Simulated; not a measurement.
# Si4H15+: geometry at several levels

Wanted for Si4H15+: geometry at several levels. Charge +1.

Computed with an electronic-structure code (the levels named in each step, unless a step's input says otherwise).

**1. The structure to begin with**

Bond lengths (14 of 15 bonds, heavy atoms first): Si1–H5 1.457 Å, Si1–H6 1.455 Å, Si1–H7 1.453 Å, Si1–H8 1.650 Å, Si2–H9 1.451 Å, Si2–H10 1.458 Å, Si2–H11 1.456 Å, Si3–H12 1.501 Å, Si3–H13 1.454 Å, Si3–H14 1.458 Å, Si3–H15 1.459 Å, Si4–H16 1.471 Å, Si4–H17 1.485 Å, Si4–H18 1.452 Å. Angles (14 of 21 angles, heavy atoms first): H5–Si1–H6 114.8°, H5–Si1–H7 115.9°, H5–Si1–H8 102.0°, H6–Si1–H7 116.2°, H6–Si1–H8 102.2°, H7–Si1–H8 102.4°, H9–Si2–H10 117.7°, H9–Si2–H11 118.7°, H10–Si2–H11 115.4°, H12–Si3–H13 108.2°, H12–Si3–H14 106.9°, H12–Si3–H15 105.6°, H13–Si3–H14 112.5°, H13–Si3–H15 112.5°.

Coordinates:

```xyz
19

Si   -0.6152    0.3373   -1.9097
Si    1.4455    0.7264    0.8775
Si    1.5258   -3.3400   -0.3659
Si   -2.3432    2.2878    1.3927
H     0.1486   -0.6106   -2.7095
H    -0.6859    1.6830   -2.4593
H    -1.8359   -0.1760   -1.3108
H     0.3633    0.5472   -0.5977
H     0.8815   -0.2865    1.7492
H     1.1593    2.1217    1.1879
H     2.7405    0.4772    0.2610
H     1.6601   -1.8647   -0.1271
H     2.5959   -4.0144    0.3505
H     1.6041   -3.5444   -1.8072
H     0.2047   -3.7004    0.1374
H    -2.1829    2.5543   -0.0453
H    -1.4124    1.1592    1.6484
H    -3.7092    1.9040    1.7013
H    -1.8889    3.4286    2.1744
```

**2. A rough first relaxation, PBE-D4/def2-SVP**

This run stands in another session on the same molecule. It ended at:

```xyz
19

Si   -0.4281    0.2319   -1.7379
Si    1.4672    0.8854    0.8094
Si    1.2879   -3.3050   -0.4590
Si   -2.3192    2.1971    1.3480
H     0.5329   -0.5479   -2.5689
H    -0.8590    1.5553   -2.2736
H    -1.4348   -0.5444   -0.9601
H     0.5643    0.7651   -0.5548
H     0.8799   -0.1290    1.7249
H     1.1807    2.3185    1.1137
H     2.8043    0.5805    0.2225
H     1.3064   -1.7970   -0.2647
H     2.4296   -3.8799    0.3197
H     1.4303   -3.5517   -1.9313
H    -0.0370   -3.7947    0.0437
H    -2.0905    2.4262   -0.1258
H    -1.3888    1.0722    1.7458
H    -3.7343    1.7770    1.5889
H    -1.9358    3.4299    2.1070
```

**3. Relaxation, HF/STO-3G**

input.yaml

```yaml
crystal:
  periodic: [false, false, false]
  atoms:
    - { symbol: Si, position_ang: [-0.42814948, 0.23194799, -1.73787959] }
    - { symbol: Si, position_ang: [1.46718978, 0.88539229, 0.80936557] }
    - { symbol: Si, position_ang: [1.28786728, -3.30495384, -0.45897955] }
    - { symbol: Si, position_ang: [-2.31919145, 2.19706284, 1.34801837] }
    - { symbol: H, position_ang: [0.53293441, -0.54785421, -2.56892931] }
    - { symbol: H, position_ang: [-0.85904563, 1.55528338, -2.27359791] }
    - { symbol: H, position_ang: [-1.4348412, -0.54437981, -0.9600942] }
    - { symbol: H, position_ang: [0.56433178, 0.76514975, -0.55476575] }
    - { symbol: H, position_ang: [0.87985933, -0.12895534, 1.72489802] }
    - { symbol: H, position_ang: [1.18065873, 2.31847915, 1.1137287] }
    - { symbol: H, position_ang: [2.80430577, 0.5805264, 0.22252229] }
    - { symbol: H, position_ang: [1.30642702, -1.79699621, -0.2646876] }
    - { symbol: H, position_ang: [2.42962721, -3.87993619, 0.31973898] }
    - { symbol: H, position_ang: [1.43030044, -3.55172813, -1.93126464] }
    - { symbol: H, position_ang: [-0.03702949, -3.79468546, 0.04372802] }
    - { symbol: H, position_ang: [-2.09053893, 2.42621535, -0.12575267] }
    - { symbol: H, position_ang: [-1.38878315, 1.07220056, 1.74581625] }
    - { symbol: H, position_ang: [-3.73434642, 1.77703257, 1.58890426] }
    - { symbol: H, position_ang: [-1.93581599, 3.42993891, 2.10704077] }
total_charge: 1
basis:
  gaussian: { orbitals: STO-3G }
hamiltonian:
  xc: hf
relax:
  f_tol: 0.004
  max_steps: 150
```

Launch:

```console
$ dft run input.yaml --threads 4 --pin off --max-ram 10240MiB --backend cpu --events-out ev --progress --plain --runs-dir out
```

The program printed:

```text
Warning: RAYON_NUM_THREADS=4 ignored (pool sized by the plan → 4); use --threads N
The last accepted step is kept in <dir> (removed where the run ends without a failure and the disk answers)
Engine: dft, x86_64-unknown-linux-gnu
Functional definition: HF
  exchange = exact_x
  correlation = 0
648 factors; integrals over basis functions are off by at most 1.3e-5 eV
mean field evaluation 1: about -31315.2799 eV, gradient 1.4e1 eV
mean field evaluation 2: about -31315.3281 eV, gradient 1.4e1 eV
mean field evaluation 4: about -31316.2985 eV, gradient 5.5e-1 eV
mean field evaluation 8: about -31316.3001 eV, gradient 2.3e-5 eV
mean field -31316.30011760 eV, -1150.8528023712 hartree, gradient 2.5e-5 eV, S^2 0.000000; 0 other end points of the search recorded, 0 dependent functions left out
the calculation of the forces begins
reference -31316.30011760 eV, -1150.8528023712 hartree; 35, 35 occupied and 16, 16 virtual orbitals, 648 factors
relax step   1: F+E_penalty+E_count = -31316.30011760 eV  Δ(F+E_penalty+E_count) = +0.000e0 eV  max|allowed force component| = 2.459e0 eV/Å  Δτ_max = 0.0000 Å  (22 SCF iters, accepted)
these checks for a lower state are left out or cut short: starts, cluster_reference, orbital_swaps, neighbouring_geometries, increment
648 factors; integrals over basis functions are off by at most 1.8e-5 eV
mean field -31317.53107389 eV, -1150.8980391804 hartree, gradient 4.6e-5 eV, S^2 0.000000; 0 other end points of the search recorded, 0 dependent functions left out
the calculation of the forces begins
reference -31317.53107389 eV, -1150.8980391804 hartree; 35, 35 occupied and 16, 16 virtual orbitals, 648 factors
relax step   2: F+E_penalty+E_count = -31317.53107389 eV  Δ(F+E_penalty+E_count) = -1.231e0 eV  max|allowed force component| = 4.892e-1 eV/Å  Δτ_max = 0.1922 Å  (21 SCF iters, accepted)
these checks for a lower state are left out or cut short: starts, cluster_reference, orbital_swaps, neighbouring_geometries, increment
648 factors; integrals over basis functions are off by at most 1.8e-5 eV
mean field evaluation 16: about -31317.5647 eV, gradient 1.6e0 eV
mean field -31317.60544321 eV, -1150.9007722026 hartree, gradient 3.5e-5 eV, S^2 0.000000; 0 other end points of the search recorded, 0 dependent functions left out
the calculation of the forces begins
reference -31317.60544321 eV, -1150.9007722026 hartree; 35, 35 occupied and 16, 16 virtual orbitals, 648 factors
relax step   3: F+E_penalty+E_count = -31317.60544321 eV  Δ(F+E_penalty+E_count) = -7.437e-2 eV  max|allowed force component| = 1.893e-1 eV/Å  Δτ_max = 0.1945 Å  (18 SCF iters, accepted)
[... from here on, the SCF cycles and remarks between the steps are left out ...]
relax step   4: F+E_penalty+E_count = -31317.62146723 eV  Δ(F+E_penalty+E_count) = -1.602e-2 eV  max|allowed force component| = 6.538e-2 eV/Å  Δτ_max = 0.1326 Å  (17 SCF iters, accepted)
relax step   5: F+E_penalty+E_count = -31317.62838026 eV  Δ(F+E_penalty+E_count) = -6.913e-3 eV  max|allowed force component| = 3.488e-2 eV/Å  Δτ_max = 0.1128 Å  (17 SCF iters, accepted)
relax step   6: F+E_penalty+E_count = -31317.63162514 eV  Δ(F+E_penalty+E_count) = -3.245e-3 eV  max|allowed force component| = 3.119e-2 eV/Å  Δτ_max = 0.1031 Å  (17 SCF iters, accepted)
relax step   7: F+E_penalty+E_count = -31317.63348862 eV  Δ(F+E_penalty+E_count) = -1.863e-3 eV  max|allowed force component| = 2.428e-2 eV/Å  Δτ_max = 0.0863 Å  (17 SCF iters, accepted)
relax step   8: F+E_penalty+E_count = -31317.63504754 eV  Δ(F+E_penalty+E_count) = -1.559e-3 eV  max|allowed force component| = 3.111e-2 eV/Å  Δτ_max = 0.0712 Å  (17 SCF iters, accepted)
relax step   9: F+E_penalty+E_count = -31317.63671235 eV  Δ(F+E_penalty+E_count) = -1.665e-3 eV  max|allowed force component| = 7.494e-2 eV/Å  Δτ_max = 0.0892 Å  (17 SCF iters, accepted)
relax step  10: F+E_penalty+E_count = -31317.63765918 eV  Δ(F+E_penalty+E_count) = -9.468e-4 eV  max|allowed force component| = 1.241e-1 eV/Å  Δτ_max = 0.0982 Å  (16 SCF iters, accepted)
relax step  11: F+E_penalty+E_count = -31317.63918770 eV  Δ(F+E_penalty+E_count) = -1.529e-3 eV  max|allowed force component| = 1.426e-1 eV/Å  Δτ_max = 0.0973 Å  (17 SCF iters, accepted)
relax step  12: F+E_penalty+E_count = -31317.64142805 eV  Δ(F+E_penalty+E_count) = -2.240e-3 eV  max|allowed force component| = 1.050e-1 eV/Å  Δτ_max = 0.0491 Å  (17 SCF iters, accepted)
relax step  13: F+E_penalty+E_count = -31317.64390188 eV  Δ(F+E_penalty+E_count) = -2.474e-3 eV  max|allowed force component| = 1.017e-1 eV/Å  Δτ_max = 0.1136 Å  (17 SCF iters, accepted)
relax step  14: F+E_penalty+E_count = -31317.64551608 eV  Δ(F+E_penalty+E_count) = -1.614e-3 eV  max|allowed force component| = 1.774e-1 eV/Å  Δτ_max = 0.1111 Å  (17 SCF iters, accepted)
relax step  15: F+E_penalty+E_count = -31317.64758185 eV  Δ(F+E_penalty+E_count) = -2.066e-3 eV  max|allowed force component| = 1.588e-1 eV/Å  Δτ_max = 0.0670 Å  (16 SCF iters, accepted)
relax step  16: F+E_penalty+E_count = -31317.65038919 eV  Δ(F+E_penalty+E_count) = -2.807e-3 eV  max|allowed force component| = 1.850e-1 eV/Å  Δτ_max = 0.1337 Å  (17 SCF iters, accepted)
relax step  17: F+E_penalty+E_count = -31317.65290893 eV  Δ(F+E_penalty+E_count) = -2.520e-3 eV  max|allowed force component| = 2.212e-1 eV/Å  Δτ_max = 0.1094 Å  (16 SCF iters, accepted)
relax step  18: F+E_penalty+E_count = -31317.65605946 eV  Δ(F+E_penalty+E_count) = -3.151e-3 eV  max|allowed force component| = 1.898e-1 eV/Å  Δτ_max = 0.0886 Å  (16 SCF iters, accepted)
relax step  19: F+E_penalty+E_count = -31317.65914636 eV  Δ(F+E_penalty+E_count) = -3.087e-3 eV  max|allowed force component| = 1.368e-1 eV/Å  Δτ_max = 0.1045 Å  (16 SCF iters, accepted)
relax step  20: F+E_penalty+E_count = -31317.66066152 eV  Δ(F+E_penalty+E_count) = -1.515e-3 eV  max|allowed force component| = 1.509e-1 eV/Å  Δτ_max = 0.1288 Å  (16 SCF iters, accepted)
relax step  21: F+E_penalty+E_count = -31317.66216343 eV  Δ(F+E_penalty+E_count) = -1.502e-3 eV  max|allowed force component| = 1.061e-1 eV/Å  Δτ_max = 0.0555 Å  (16 SCF iters, accepted)
relax step  22: F+E_penalty+E_count = -31317.66342858 eV  Δ(F+E_penalty+E_count) = -1.265e-3 eV  max|allowed force component| = 3.321e-3 eV/Å  Δτ_max = 0.0376 Å  (17 SCF iters, accepted)
relax step  23: F+E_penalty+E_count = -31317.66394527 eV  Δ(F+E_penalty+E_count) = -5.167e-4 eV  max|allowed force component| = 1.156e-2 eV/Å  Δτ_max = 0.0520 Å  (16 SCF iters, accepted)
relax step  24: F+E_penalty+E_count = -31317.66295706 eV  Δ(F+E_penalty+E_count) = +9.882e-4 eV  max|allowed force component| = 1.589e-1 eV/Å  Δτ_max = 0.1462 Å  (17 SCF iters, rejected (line search))
relax step  25: F+E_penalty+E_count = -31317.66285450 eV  Δ(F+E_penalty+E_count) = +1.091e-3 eV  max|allowed force component| = 1.526e-1 eV/Å  Δτ_max = 0.0278 Å  (17 SCF iters, rejected (line search))
relax step  26: F+E_penalty+E_count = -31317.66408780 eV  Δ(F+E_penalty+E_count) = -1.425e-4 eV  max|allowed force component| = 3.050e-3 eV/Å  Δτ_max = 0.0136 Å  (17 SCF iters, accepted)
relax step  27: F+E_penalty+E_count = -31317.66456037 eV  Δ(F+E_penalty+E_count) = -4.726e-4 eV  max|allowed force component| = 5.196e-2 eV/Å  Δτ_max = 0.0980 Å  (17 SCF iters, accepted)
relax step  28: F+E_penalty+E_count = -31317.66474407 eV  Δ(F+E_penalty+E_count) = -1.837e-4 eV  max|allowed force component| = 3.583e-2 eV/Å  Δτ_max = 0.0091 Å  (18 SCF iters, accepted)
relax step  29: F+E_penalty+E_count = -31317.66491877 eV  Δ(F+E_penalty+E_count) = -1.747e-4 eV  max|allowed force component| = 1.503e-2 eV/Å  Δτ_max = 0.0266 Å  (17 SCF iters, accepted)
relax step  30: F+E_penalty+E_count = -31317.66501606 eV  Δ(F+E_penalty+E_count) = -9.730e-5 eV  max|allowed force component| = 4.849e-3 eV/Å  Δτ_max = 0.0389 Å  (16 SCF iters, accepted)
relax step  31: F+E_penalty+E_count = -31317.66502884 eV  Δ(F+E_penalty+E_count) = -1.278e-5 eV  max|allowed force component| = 6.272e-3 eV/Å  Δτ_max = 0.0138 Å  (17 SCF iters, accepted)
relax step  32: F+E_penalty+E_count = -31317.66504132 eV  Δ(F+E_penalty+E_count) = -1.248e-5 eV  max|allowed force component| = 2.450e-3 eV/Å  Δτ_max = 0.0050 Å  (18 SCF iters, accepted)
these checks for a lower state are left out or cut short: starts, cluster_reference, orbital_swaps, neighbouring_geometries, increment
648 factors; integrals over basis functions are off by at most 2.6e-5 eV
mean field -31317.66504963 eV, -1150.9029626982 hartree, gradient 3.8e-5 eV, S^2 0.000000; 0 other end points of the search recorded, 0 dependent functions left out
the calculation of the forces begins
reference -31317.66504963 eV, -1150.9029626982 hartree; 35, 35 occupied and 16, 16 virtual orbitals, 648 factors
relax step  33: F+E_penalty+E_count = -31317.66504963 eV  Δ(F+E_penalty+E_count) = -8.311e-6 eV  max|allowed force component| = 3.792e-3 eV/Å  Δτ_max = 0.0062 Å  (18 SCF iters, accepted)
648 factors; integrals over basis functions are off by at most 2.6e-5 eV
mean field -31317.66504963 eV, -1150.9029626982 hartree, gradient 3.8e-5 eV, S^2 0.000000; 1 other end points of the search recorded, 0 dependent functions left out
the calculation of the forces begins
reference -31317.66504963 eV, -1150.9029626982 hartree; 35, 35 occupied and 16, 16 virtual orbitals, 648 factors
Total energy: -31317.66504963 eV, -1150.9029626982 hartree
Atom 0 at    -0.172158     0.454851    -1.860615 Å, force    -0.000368     0.000223    -0.000724 eV/Å
Atom 1 at     1.576878     0.823168     0.715547 Å, force    -0.000399     0.001770    -0.000288 eV/Å
Atom 2 at     1.450616    -3.819794    -0.449221 Å, force    -0.000362    -0.000308    -0.000216 eV/Å
Atom 3 at    -2.797369     2.595102     1.520458 Å, force    -0.000048    -0.001353     0.003792 eV/Å
Atom 4 at     0.777520    -0.147516    -2.733598 Å, force     0.000873    -0.000267    -0.000447 eV/Å
Atom 5 at    -0.518293     1.808567    -2.133596 Å, force     0.000131     0.000591     0.000419 eV/Å
Atom 6 at    -1.206848    -0.384445    -1.359175 Å, force    -0.000315    -0.000093     0.000640 eV/Å
Atom 7 at     0.703545     0.640080    -0.573411 Å, force    -0.001503    -0.000772    -0.001739 eV/Å
Atom 8 at     0.832239     0.052049     1.652143 Å, force    -0.000487    -0.001063     0.001252 eV/Å
Atom 9 at     1.524933     2.238317     0.862369 Å, force     0.000537     0.000159     0.000804 eV/Å
Atom 10 at     2.812418     0.274522     0.269263 Å, force     0.001731    -0.000365    -0.000203 eV/Å
Atom 11 at     1.179413    -2.420780    -0.471236 Å, force    -0.000042     0.000182    -0.000142 eV/Å
Atom 12 at     2.612901    -4.031820     0.339853 Å, force     0.000096     0.000372     0.000243 eV/Å
Atom 13 at     1.665138    -4.249224    -1.786420 Å, force     0.000026    -0.000061     0.000234 eV/Å
Atom 14 at     0.328722    -4.481313     0.118243 Å, force    -0.000108     0.000185     0.000241 eV/Å
Atom 15 at    -3.595734     3.212007     0.520309 Å, force    -0.001360     0.001042    -0.002135 eV/Å
Atom 16 at    -1.703643     1.946697     0.876768 Å, force     0.002001    -0.001265    -0.002117 eV/Å
Atom 17 at    -3.543367     1.613254     2.225928 Å, force    -0.000764    -0.000508    -0.000184 eV/Å
Atom 18 at    -2.271151     3.566018     2.414200 Å, force     0.000360     0.001530     0.000572 eV/Å
Dipole moment:     0.631557     0.574512    -0.508834 e Å
```

It took 38 s on 4 threads of Intel Xeon at 2.50GHz (Skylake/Cascade Lake), shared host; peak memory 0.12 GiB.

The steps of the relaxation:

```csv
step,E - E(step 1) (eV),largest force component (eV/Å)
1,0.0000,2.4591
2,-1.2310,0.4892
3,-1.3053,0.1893
4,-1.3213,0.0654
5,-1.3283,0.0349
6,-1.3315,0.0312
7,-1.3334,0.0243
8,-1.3349,0.0311
9,-1.3366,0.0749
10,-1.3375,0.1241
11,-1.3391,0.1426
12,-1.3413,0.1050
13,-1.3438,0.1017
14,-1.3454,0.1774
15,-1.3475,0.1588
16,-1.3503,0.1850
17,-1.3528,0.2212
18,-1.3559,0.1898
19,-1.3590,0.1368
20,-1.3605,0.1509
21,-1.3620,0.1061
22,-1.3633,0.0033
23,-1.3638,0.0116
24,-1.3628,0.1589
25,-1.3627,0.1526
26,-1.3640,0.0031
27,-1.3644,0.0520
28,-1.3646,0.0358
29,-1.3648,0.0150
30,-1.3649,0.0048
31,-1.3649,0.0063
32,-1.3649,0.0024
33,-1.3649,0.0038
```

Step 1 is the start. Steps 24, 25 were tried and not accepted.

Before: Bond lengths (14 of 16 bonds, heavy atoms first): Si1–H5 1.491 Å, Si1–H6 1.491 Å, Si1–H7 1.490 Å, Si1–H8 1.634 Å, Si2–H8 1.640 Å, Si2–H9 1.487 Å, Si2–H10 1.493 Å, Si2–H11 1.492 Å, Si3–H12 1.521 Å, Si3–H13 1.497 Å, Si3–H14 1.500 Å, Si3–H15 1.499 Å, Si4–H16 1.509 Å, Si4–H17 1.513 Å. Angles (14 of 25 angles, heavy atoms first): Si1–H8–Si2 163.9°, H5–Si1–H6 116.8°, H5–Si1–H7 117.0°, H5–Si1–H8 100.5°, H6–Si1–H7 117.0°, H6–Si1–H8 98.4°, H7–Si1–H8 101.7°, H8–Si2–H9 104.2°, H8–Si2–H10 97.7°, H8–Si2–H11 98.7°, H9–Si2–H10 117.0°, H9–Si2–H11 117.2°, H10–Si2–H11 116.6°, H12–Si3–H13 107.8°.

After: Bond lengths (14 of 16 bonds, heavy atoms first): Si1–H5 1.424 Å, Si1–H6 1.424 Å, Si1–H7 1.424 Å, Si1–H8 1.568 Å, Si2–H8 1.568 Å, Si2–H9 1.423 Å, Si2–H10 1.424 Å, Si2–H11 1.424 Å, Si3–H12 1.425 Å, Si3–H13 1.421 Å, Si3–H14 1.421 Å, Si3–H15 1.421 Å, Si4–H16 1.421 Å, Si4–H17 1.425 Å. Angles (14 of 25 angles, heavy atoms first): Si1–H8–Si2 179.9°, H5–Si1–H6 116.5°, H5–Si1–H7 116.8°, H5–Si1–H8 100.4°, H6–Si1–H7 116.8°, H6–Si1–H8 100.4°, H7–Si1–H8 100.7°, H8–Si2–H9 100.7°, H8–Si2–H10 100.4°, H8–Si2–H11 100.4°, H9–Si2–H10 116.8°, H9–Si2–H11 116.8°, H10–Si2–H11 116.6°, H12–Si3–H13 108.1°.

**4. Relaxation, HF/6-31G***

input.yaml, as its differences from that of step 3:

```diff
@@ -24,3 +24,3 @@
 basis:
-  gaussian: { orbitals: STO-3G }
+  gaussian: { orbitals: "6-31G*" }
 hamiltonian:
```

Launch:

```console
$ dft run input.yaml --threads 4 --pin off --max-ram 10240MiB --backend cpu --events-out ev --progress --plain --runs-dir out
```

The program printed, shortened:

```text
Warning: RAYON_NUM_THREADS=4 ignored (pool sized by the plan → 4); use --threads N
[...]
Functional definition: HF
[...]
1213 factors; integrals over basis functions are off by at most 7.8e-4 eV
[...]
mean field -31675.33015327 eV, -1164.0469128227 hartree, gradient 1.1e-5 eV, S^2 0.000000; 0 other end points of the search recorded, 0 dependent functions left out
[...]
reference -31675.33015327 eV, -1164.0469128227 hartree; 35, 35 occupied and 71, 71 virtual orbitals, 1213 factors
[...]
Atom 14 at     0.272763    -4.465272     0.189427 Å, force    -0.000162     0.000091     0.000230 eV/Å
Atom 15 at    -3.590988     3.085414     0.404562 Å, force    -0.000635     0.000706     0.000734 eV/Å
Atom 16 at    -1.606289     1.831018     0.848373 Å, force    -0.000158     0.000685     0.002200 eV/Å
Atom 17 at    -3.500115     1.553993     2.286031 Å, force     0.000707     0.001129     0.000051 eV/Å
Atom 18 at    -2.208237     3.609742     2.328977 Å, force    -0.000217    -0.000815    -0.000313 eV/Å
Dipole moment:     0.541709     0.487892    -0.429118 e Å
```

It took 79 s on 4 threads of Intel Xeon at 2.50GHz (Skylake/Cascade Lake), shared host; peak memory 0.25 GiB.

The steps of the relaxation:

| step | energy from step 1 (eV) | largest force component (eV/Å) |
| --- | --- | --- |
| 1 | 0.0000 | 0.7299 |
| 2 | -0.2219 | 0.0925 |
| 3 | -0.2590 | 0.0656 |
| 4 | -0.2007 | 1.0959 |
| 5 | -0.2716 | 0.1048 |
| 6 | -0.2772 | 0.0440 |
| 7 | -0.2832 | 0.0630 |
| 8 | -0.2857 | 0.0928 |
| 9 | -0.2884 | 0.1187 |
| 10 | -0.2902 | 0.2276 |
| 11 | -0.2948 | 0.1733 |
| 12 | -0.3033 | 0.0187 |
| 13 | -0.3072 | 0.1448 |
| 14 | -0.3093 | 0.1311 |
| 15 | -0.3118 | 0.0651 |
| 16 | -0.3130 | 0.0552 |
| 17 | -0.3136 | 0.0803 |
| 18 | -0.3143 | 0.0542 |
| 19 | -0.3148 | 0.0148 |
| 20 | -0.3152 | 0.0106 |
| 21 | -0.3153 | 0.0325 |
| 22 | -0.3154 | 0.0121 |
| 23 | -0.3155 | 0.0052 |
| 24 | -0.3155 | 0.0048 |
| 25 | -0.3155 | 0.0035 |

Step 1 is the start. Step 4 was tried and not accepted.

Before: Bond lengths (14 of 16 bonds, heavy atoms first): Si1–H5 1.491 Å, Si1–H6 1.491 Å, Si1–H7 1.490 Å, Si1–H8 1.634 Å, Si2–H8 1.640 Å, Si2–H9 1.487 Å, Si2–H10 1.493 Å, Si2–H11 1.492 Å, Si3–H12 1.521 Å, Si3–H13 1.497 Å, Si3–H14 1.500 Å, Si3–H15 1.499 Å, Si4–H16 1.509 Å, Si4–H17 1.513 Å. Angles (14 of 25 angles, heavy atoms first): Si1–H8–Si2 163.9°, H5–Si1–H6 116.8°, H5–Si1–H7 117.0°, H5–Si1–H8 100.5°, H6–Si1–H7 117.0°, H6–Si1–H8 98.4°, H7–Si1–H8 101.7°, H8–Si2–H9 104.2°, H8–Si2–H10 97.7°, H8–Si2–H11 98.7°, H9–Si2–H10 117.0°, H9–Si2–H11 117.2°, H10–Si2–H11 116.6°, H12–Si3–H13 107.8°.

After: Bond lengths (14 of 16 bonds, heavy atoms first): Si1–H5 1.456 Å, Si1–H6 1.456 Å, Si1–H7 1.455 Å, Si1–H8 1.620 Å, Si2–H8 1.620 Å, Si2–H9 1.455 Å, Si2–H10 1.456 Å, Si2–H11 1.456 Å, Si3–H12 1.494 Å, Si3–H13 1.471 Å, Si3–H14 1.470 Å, Si3–H15 1.469 Å, Si4–H16 1.470 Å, Si4–H17 1.494 Å. Angles (14 of 25 angles, heavy atoms first): Si1–H8–Si2 179.2°, H5–Si1–H6 116.4°, H5–Si1–H7 117.1°, H5–Si1–H8 100.1°, H6–Si1–H7 117.1°, H6–Si1–H8 100.1°, H7–Si1–H8 100.7°, H8–Si2–H9 100.7°, H8–Si2–H10 100.1°, H8–Si2–H11 100.0°, H9–Si2–H10 117.1°, H9–Si2–H11 117.1°, H10–Si2–H11 116.4°, H12–Si3–H13 107.4°.

[end of part 1 of 3]
